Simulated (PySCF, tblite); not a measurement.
# C6H14AsB: geometry, infrared bands and NMR shifts

Aim: predict the infrared bands and NMR shifts of C6H14AsB (`B[AsH]C(C)(C)CC=C`).

Computed with tblite 0.8.0 and PySCF 2.14.0, with density-fitted response routines of our own, on a single molecule in the gas phase. Atoms are numbered from 0 throughout.

## 1. The starting structure

22 atoms, charge 0, multiplicity 1; geometry from: force field or distance geometry start.

Bonds of the start (Å): B0–As1 2.04, As1–C2 2.00, C2–C3 1.53, C2–C4 1.53, C2–C5 1.57, C5–C6 1.51, C6–C7 1.33, B0–H8 1.18, B0–H9 1.18, As1–H10 1.57, C3–H11 1.12, C3–H12 1.12, C3–H13 1.11, C4–H14 1.10, C4–H15 1.11, C4–H16 1.11, C5–H17 1.11, C5–H18 1.10, C6–H19 1.09, C7–H20 1.09, C7–H21 1.09.

## 2. Relaxing the molecule with GFN2-xTB

The job: settings as JSON, then the geometry in Å.

```
{"job": {"kind": "relax", "xc": "GFN2-xTB", "basis": "xTB"}, "charge": 0, "multiplicity": 1}
B      1.963700     2.174600     0.165600
As     0.869800     1.150700     1.555300
C      0.343600    -0.399600     0.405000
C     -0.408700    -1.402000     1.282500
C      1.580100    -1.088400    -0.178500
C     -0.584100     0.077100    -0.762200
C     -1.797800     0.834500    -0.294100
C     -2.986300     0.247100    -0.172500
H      3.140300     2.154800     0.202000
H      1.394700     2.786100    -0.673600
H      2.138400     0.431900     2.140200
H     -0.785700    -2.267900     0.689400
H      0.265100    -1.802300     2.088300
H     -1.266500    -0.931400     1.797000
H      2.268800    -1.399000     0.624100
H      2.129500    -0.407500    -0.857200
H      1.289500    -1.984100    -0.764500
H     -0.008900     0.743700    -1.434400
H     -0.886600    -0.791900    -1.372700
H     -1.691900     1.878000    -0.006800
H     -3.849500     0.817400     0.181300
H     -3.127800    -0.802500    -0.427500
```

Command:

```console
$ OMP_NUM_THREADS=1 python probes_run.py task.json out
```

One launch serves the whole session: the jobs run in the order shown.

Output:

```text
step      E/eV     max force
  0    -640.02744    1.027
  1    -640.10584    0.706
  2    -640.14590    0.738
  3    -640.15945    0.347
  4    -640.16775    0.210
  5    -640.17410    0.166
  6    -640.17797    0.159
  7    -640.18194    0.172
  8    -640.18503    0.165
  9    -640.18755    0.102
 10    -640.18955    0.114
 11    -640.19187    0.146
 12    -640.19493    0.196
 13    -640.19871    0.160
 14    -640.20254    0.162
 15    -640.20581    0.145
 16    -640.20877    0.147
 17    -640.21203    0.178
 18    -640.21536    0.202
 19    -640.21845    0.191
 20    -640.22148    0.161
 21    -640.22477    0.168
 22    -640.22863    0.215
 23    -640.23325    0.235
 24    -640.23817    0.192
 25    -640.24259    0.152
 26    -640.24611    0.139
 27    -640.24877    0.140
 28    -640.25086    0.109
 29    -640.25255    0.122
 30    -640.25247    0.173
 31    -640.25501    0.112
 32    -640.25612    0.080
 33    -640.25818    0.067
 34    -640.25942    0.077
 35    -640.26106    0.114
 36    -640.26228    0.093
 37    -640.26367    0.069
 38    -640.26433    0.060
 39    -640.26486    0.061
 40    -640.26529    0.055
 41    -640.26569    0.058
 42    -640.26604    0.053
 43    -640.26634    0.037
 44    -640.26660    0.041
 45    -640.26686    0.047
 46    -640.26710    0.050
 47    -640.26730    0.034
 48    -640.26745    0.029
 49    -640.26760    0.033
 50    -640.26772    0.034
 51    -640.26782    0.022
 52    -640.26789    0.017
 53    -640.26795    0.022
 54    -640.26804    0.031
 55    -640.26815    0.032
 56    -640.26827    0.029
 57    -640.26839    0.023
 58    -640.26851    0.022
 59    -640.26862    0.024
 60    -640.26870    0.020
 61    -640.26877    0.022
 62    -640.26883    0.020
 63    -640.26889    0.016
 64    -640.26894    0.018
 65    -640.26899    0.015
 66    -640.26904    0.016
 67    -640.26908    0.016
 68    -640.26913    0.017
 69    -640.26919    0.016
 70    -640.26923    0.015
 71    -640.26927    0.018
 72    -640.26932    0.019
 73    -640.26938    0.018
 74    -640.26944    0.016
 75    -640.26948    0.011
 76    -640.26952    0.013
 77    -640.26955    0.014
 78    -640.26960    0.018
 79    -640.26968    0.023
 80    -640.26975    0.020
 81    -640.26981    0.020
 82    -640.26987    0.019
 83    -640.26994    0.020
 84    -640.27002    0.024
 85    -640.27010    0.018
 86    -640.27017    0.019
 87    -640.27024    0.021
 88    -640.27034    0.026
 89    -640.27044    0.028
 90    -640.27054    0.022
 91    -640.27061    0.020
 92    -640.27067    0.020
 93    -640.27074    0.018
 94    -640.27082    0.020
 95    -640.27090    0.016
 96    -640.27097    0.022
 97    -640.27105    0.023
 98    -640.27114    0.016
 99    -640.27122    0.016
100    -640.27131    0.020
101    -640.27140    0.025
102    -640.27144    0.041
103    -640.27160    0.036
104    -640.27169    0.032
105    -640.27194    0.029
106    -640.27201    0.042
107    -640.27212    0.021
108    -640.27217    0.016
109    -640.27221    0.014
110    -640.27225    0.012
111    -640.27228    0.015
112    -640.27231    0.013
113    -640.27234    0.012
114    -640.27237    0.011
115    -640.27240    0.014
116    -640.27243    0.013
117    -640.27246    0.011
118    -640.27248    0.010
119    -640.27249    0.008
```

Relaxation path: (not every step is listed)

```
step  energy from step 0 (eV)  largest force (eV/Å)
   0                   0.0000                1.0269
   1                  -0.0784                0.7064
   2                  -0.1185                0.7376
   3                  -0.1320                0.3472
   4                  -0.1403                0.2103
   5                  -0.1467                0.1662
   6                  -0.1505                0.1589
   7                  -0.1545                0.1724
   8                  -0.1576                0.1653
  18                  -0.1879                0.2022
  28                  -0.2234                0.1087
  38                  -0.2369                0.0602
  48                  -0.2400                0.0295
  58                  -0.2411                0.0225
  68                  -0.2417                0.0173
  78                  -0.2422                0.0184
  88                  -0.2429                0.0262
  98                  -0.2437                0.0162
 108                  -0.2447                0.0158
 114                  -0.2449                0.0115
 115                  -0.2450                0.0136
 116                  -0.2450                0.0127
 117                  -0.2450                0.0112
 118                  -0.2450                0.0099
 119                  -0.2450                0.0075
```

Close pairs (by a distance rule), those that changed most:

```
   bond  before (Å)  after (Å)  change (Å)
 B0–As1       2.044      1.967      -0.076
As1–H10       1.571      1.507      -0.064
 As1–C2       2.001      2.037      +0.037
 C3–H12       1.124      1.091      -0.033
  C2–C5       1.565      1.534      -0.031
 C3–H11       1.115      1.091      -0.025
 C4–H16       1.109      1.092      -0.017
 C7–H20       1.093      1.077      -0.017
```

The next job starts from the end point, and lists it.

## 3. Harmonic vibrations with GFN2-xTB

The job: settings as JSON, then the geometry in Å.

```
{"job": {"kind": "ir", "xc": "GFN2-xTB", "basis": "xTB"}, "charge": 0, "multiplicity": 1}
B      2.090772     2.139224     0.159817
As     0.949536     1.208235     1.464002
C      0.346000    -0.417470     0.394485
C     -0.319051    -1.403968     1.349913
C      1.549129    -1.085023    -0.264537
C     -0.650574     0.014936    -0.688321
C     -1.850220     0.707541    -0.129254
C     -3.099680     0.332619    -0.325819
H      3.094505     2.646254     0.491354
H      1.726806     2.345373    -0.937722
H      2.058374     0.482696     2.181906
H     -0.629069    -2.307046     0.822977
H      0.376013    -1.688858     2.141506
H     -1.199591    -0.953930     1.808355
H      2.289275    -1.365259     0.486951
H      2.025157    -0.412194    -0.979145
H      1.247666    -1.990483    -0.794602
H     -0.140570     0.701157    -1.375142
H     -0.965875    -0.860221    -1.264968
H     -1.631496     1.585806     0.475798
H     -3.933004     0.870963     0.092509
H     -3.344514    -0.530968    -0.923270
```

Output:

```text
mode    cm-1     km/mol
  1      50.7      0.18
  2      60.8      0.06
  3     101.6      0.18
  4     141.9      0.48
  5     179.1      0.07
  6     226.0      0.29
  7     241.6      2.57
  8     253.0      3.88
  9     271.9      0.66
 10     276.7      3.86
 11     281.7      3.50
 12     358.1      0.39
 13     413.6      1.10
 14     445.7      0.12
 15     493.3     18.08
 16     525.2      3.49
 17     588.5      5.29
 18     624.8      5.23
 19     707.8     48.71
 20     729.0     14.63
 21     798.5    105.05
 22     866.2      2.65
 23     897.4     10.95
 24     905.7      1.91
 25     958.2      2.50
 26     964.6      4.13
 27     984.3      1.29
 28    1005.4     14.83
 29    1019.1      1.20
 30    1083.8      9.85
 31    1160.6      3.39
 32    1166.4     34.93
 33    1170.6     61.51
 34    1212.0     16.50
 35    1238.4      8.06
 36    1269.7      0.54
 37    1315.3      1.74
 38    1400.7      6.71
 39    1414.7      6.78
 40    1418.2      0.54
 41    1467.0      3.16
 42    1480.8      0.77
 43    1489.8      1.84
 44    1495.7      1.07
 45    1500.7      7.07
 46    1718.4     13.94
 47    1864.0    708.56
 48    2591.8    136.20
 49    2625.1    160.24
 50    2911.2     33.91
 51    2944.5     26.07
 52    2969.3     45.65
 53    2974.9     72.00
 54    2979.6     19.66
 55    2983.9     88.35
 56    2992.0     56.94
 57    2992.5     53.82
 58    3003.6     21.60
 59    3094.5     27.39
 60    3122.4     42.78
```

Which atoms move in the most intense modes:

```
cm⁻¹  km/mol                                atoms
 798   105.0  H10 41 %, H9 23 %, B0 19 %, H8 16 %
1171    61.5                     H9 40 %, H8 39 %
1864   708.6                             H10 99 %
2592   136.2                     H9 81 %, H8 14 %
2625   160.2            H8 78 %, H9 12 %, B0 10 %
2975    72.0                   H16 58 %, H14 21 %
2984    88.3         H12 46 %, H14 21 %, H11 15 %
2992    56.9                   H15 50 %, H11 33 %
```

## 4. Shielding tensors: PBE0/pcSseg-1

Settings changed since step 3:

```diff
@@ -1,2 +1,2 @@
-{"job": {"kind": "ir", "xc": "GFN2-xTB", "basis": "xTB"}, "charge": 0, "multiplicity": 1}
+{"job": {"kind": "nmr", "xc": "PBE0", "basis": "pcSseg-1"}, "charge": 0, "multiplicity": 1}
 B      2.090772     2.139224     0.159817
```

Level: GIAO PBE0/pcSseg-1 NMR shielding, non-relativistic, gas phase.

Output:

```text
coarse grid: 78200 points
cycle   1  E = -2496.7984776180  dE = -2.015e-01  |g| = 7.857e-01  |ddm| = 4.126e+00
cycle   2  E = -2496.7967536952  dE =  1.724e-03  |g| = 6.489e-01  |ddm| = 8.505e-01
cycle   3  E = -2496.8582325832  dE = -6.148e-02  |g| = 1.220e-01  |ddm| = 5.651e-01
cycle   4  E = -2496.8611487140  dE = -2.916e-03  |g| = 5.237e-02  |ddm| = 1.786e-01
cycle   5  E = -2496.8618640595  dE = -7.153e-04  |g| = 9.646e-03  |ddm| = 5.433e-02
cycle   6  E = -2496.8618872348  dE = -2.318e-05  |g| = 3.235e-03  |ddm| = 1.499e-02
cycle   7  E = -2496.8618899187  dE = -2.684e-06  |g| = 1.169e-03  |ddm| = 4.359e-03
final grid: 166744 points
cycle   8  E = -2496.8618472768  dE =  2.380e-07  |g| = 1.757e-03  |ddm| = 4.277e-03
cycle   9  E = -2496.8618458023  dE =  1.475e-06  |g| = 2.964e-03  |ddm| = 3.826e-03
cycle  10  E = -2496.8618480453  dE = -2.243e-06  |g| = 2.251e-04  |ddm| = 2.458e-03
cycle  11  E = -2496.8618480577  dE = -1.235e-08  |g| = 3.196e-05  |ddm| = 2.404e-04
cycle  12  E = -2496.8618480579  dE = -2.169e-10  |g| = 9.632e-06  |ddm| = 3.856e-05
converged SCF energy = -2496.8618480579

GIAO shielding tensors (ppm)
atom      isotropic    diamagn.    paramagn.     s11        s22        s33       span
  0 B       -4.134     194.398    -198.532   -131.366    -23.222    142.185    273.551
  1 As    1373.179    2878.649   -1505.470   1084.487   1373.713   1661.337    576.850
  2 C      133.976     246.965    -112.989    115.604    124.734    161.590     45.986
  3 C      155.064     247.564     -92.500    132.029    151.268    181.896     49.867
  4 C      142.722     247.381    -104.659    113.700    136.305    178.159     64.459
  5 C      136.478     248.261    -111.783    117.140    136.538    155.757     38.617
  6 C       37.785     257.494    -219.709    -82.550     42.394    153.512    236.062
  7 C       64.339     252.759    -188.420    -48.856     84.435    157.437    206.294
  8 H       21.738      29.780      -8.042     10.510     26.646     28.057     17.547
  9 H       21.654      30.488      -8.834      8.574     26.676     29.713     21.140
 10 H       27.493      31.640      -4.147     20.572     25.386     36.521     15.948
 11 H       31.087      31.547      -0.460     27.028     28.206     38.028     11.000
 12 H       30.581      31.684      -1.104     25.884     29.608     36.250     10.365
 13 H       29.753      31.259      -1.506     26.068     28.667     34.524      8.456
 14 H       30.030      32.122      -2.092     25.751     28.955     35.385      9.633
 15 H       30.450      32.175      -1.725     26.203     29.092     36.057      9.854
 16 H       30.621      31.449      -0.827     26.360     27.503     38.002     11.642
 17 H       28.163      32.917      -4.754     24.525     26.849     33.116      8.591
 18 H       29.692      34.136      -4.443     26.087     28.856     34.135      8.048
 19 H       25.016      32.337      -7.321     21.399     22.647     31.003      9.604
 20 H       26.263      28.534      -2.271     22.852     25.106     30.830      7.978
 21 H       26.222      31.329      -5.107     22.400     25.442     30.824      8.425
```

Wall time 99 s (1 thread of Arm Neoverse N1, shared host); peak memory 1 GiB.

Shifts follow as δ = σ(reference) − σ, with reference shieldings (ppm) from runs at the same level and on the same kind of geometry: ¹H TMS 31.72, ¹³C TMS 186.9, ¹¹B BF3·OEt2 100.1, ⁷⁵As AsH3 1989. The references are single molecules in the gas phase. Shifts against hydride references such as AlH4− lie on their own scale. Atoms listed in one row are averaged.

```
                       atoms                                environment  σ (ppm)  δ (ppm)
                          C6                                  alkene CH     37.8    149.1
                          C7                       terminal =CH2 carbon     64.3    122.6
                          C2  fully substituted sp3 carbon bonded to As    134.0     52.9
                          C5                            allylic sp3 CH2    136.5     50.4
                      C3, C4                              methyl carbon    148.9     38.0
                      H8, H9           hydrogen on a boron bonded to As    21.70    10.02
                         H19                   hydrogen on an alkene CH    25.02     6.70
                         H21         hydrogen on a terminal =CH2 carbon    26.22     5.49
                         H20         hydrogen on a terminal =CH2 carbon    26.26     5.45
                         H10      hydrogen on an arsenic bonded to C, B    27.49     4.22
                    H17, H18             hydrogen on an allylic sp3 CH2    28.93     2.79
H11, H12, H13, H14, H15, H16                hydrogen on a methyl carbon    30.42     1.30
                          B0                    boron bonded to As, 2 H     -4.1    104.2
                         As1                  arsenic bonded to C, B, H     1373      616
```

The run also stored atomic charges by several schemes (e):

```
 atoms  Mulliken    IAO  Hirshfeld  ESP fit
    B0      0.01  -0.21       0.07     0.35
   As1     -0.04   0.25       0.12    -0.31
    C2     -0.73  -0.07       0.00     0.52
C3, C4     -0.11  -0.41      -0.13    -0.53
    C5     -0.05  -0.26      -0.07    -0.39
    C6     -0.26  -0.13      -0.04     0.06
    C7     -0.13  -0.32      -0.10    -0.53
```

Mayer bond orders: B0–As1 1.16, As1–C2 0.93, C2–C3 0.99, C2–C4 1.01, C2–C5 0.97, C5–C6 1.03, C6–C7 1.99.

## 5. Outcome

| quantity | value |
| --- | --- |
| strongest single infrared mode (GFN2-xTB) | 1864 cm⁻¹, 709 km/mol |
| zero-point energy (GFN2-xTB) | 112.1 kcal/mol |
| ¹³C shifts against TMS (PBE0/pcSseg-1, means over atoms taken as alike) | 149.1, 122.6, 52.9, 50.4, 38.0 ppm |
| ¹H shifts against TMS (PBE0/pcSseg-1, means over atoms taken as alike) | 10.02, 6.70, 5.49, 5.45, 4.22, 2.79, 1.30 ppm |
| ¹¹B shifts against BF3·OEt2 (PBE0/pcSseg-1) | 104.2 ppm |
| ⁷⁵As shifts against AsH3 (PBE0/pcSseg-1) | 616 ppm |

Over 119 steps the energy fell by 0.245 eV; of the close pairs, B0–As1 changed most, 2.044 to 1.967 Å. No mode is imaginary among the 60: a minimum at this level. The strongest single mode, at 1864 cm⁻¹, moves mainly H10. GFN2-xTB is a fitted tight-binding method: band positions and strengths are rough. Its intensities can rank the bands wrongly. The most deshielded carbon is C6 (alkene CH), at 149.1 ppm: the olefinic region. At PBE0/pcSseg-1: The widest tensor belongs to As1: span 577 ppm, with a paramagnetic part of -1505 ppm. Spin-orbit coupling is left out, which matters for shieldings and couplings at and beside the heavy atoms.
